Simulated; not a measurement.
# ZrBi: the cost of one run

Computed with an electronic-structure code (DFT PBE, scalar-relativistic, plane waves, PAW, unless a step's input says otherwise).

5 further runs of the same task are left out: 1 that didn't finish, 4 set aside as unsound or not needed.

## (1) The starting structure

Symmetry: P6_3/mmc, No. 194, hexagonal system. The conventional cell has a = 3.193 Å, b = 3.193 Å, c = 5.494 Å, α = 90.00°, β = 90.00°, γ = 120.00°. Zr (site symmetry -6m2) has 6 N at 2.30 Å as nearest neighbours. N (site symmetry -3m) is surrounded by 6 Zr at 2.30 Å.

Structure file:

```cif
data_structure
_symmetry_space_group_name_H-M 'P 1'
_symmetry_Int_Tables_number 1
_cell_length_a 3.1927
_cell_length_b 3.1927
_cell_length_c 5.4940
_cell_angle_alpha 90.000
_cell_angle_beta 90.000
_cell_angle_gamma 120.000
_cell_volume 48.50
loop_
_atom_site_label
_atom_site_type_symbol
_atom_site_fract_x
_atom_site_fract_y
_atom_site_fract_z
_atom_site_occupancy
Zr1 Zr 0.33333 0.66667 0.25000 1
Zr2 Zr 0.66667 0.33333 0.75000 1
N1 N 0.00000 0.00000 0.00000 1
N2 N 0.00000 0.00000 0.50000 1
```

It goes back to an entry of the Materials Project, which need not be the stable form.

It is the result of an earlier relaxation at this level (volume 12.12 Å³/atom; gap on the mesh: none (metal)).

## (2) The substitution N → Bi

The start of ZrBi: fractional positions of relaxed ZrN, cell scaled by 1.203, a guess from tabulated radii.

## (3) A first look at the start (ZrBi)

input.yaml reads:

```yaml
crystal:
  lattice:
    - [3.8413771065, 0.0, 0.0]
    - [-1.9206885533, 3.3267301598, 0.0]
    - [0.0, 0.0, 6.6103538187]
  atoms:
    - { symbol: Zr, position: [0.3333333333, 0.6666666667, 0.25] }
    - { symbol: Zr, position: [0.6666666667, 0.3333333333, 0.75] }
    - { symbol: Bi, position: [0.0, 0.0, 0.0] }
    - { symbol: Bi, position: [0.0, 0.0, 0.5] }
basis:
  ecutwfc: 420
kpoints:
  mp_grid: { grid: [6, 6, 4] }
hamiltonian:
  xc: pbe
scf:
  occupations: { method: gaussian, width: 0.1 }
output:
  forces: true
  stress: true
  eigenvalues: true
```

The run is started by

```bash
$ dft run input.yaml --threads 1 --pin off --max-ram 2560MiB --backend cpu --events-out ev --progress --plain --runs-dir out
```

Q: Estimate wall time and peak memory on 1 thread of Intel Xeon Platinum 8175M at 2.50GHz (Skylake/Cascade Lake), shared host.

About 3.4 s, with a peak of 0.43 GiB.
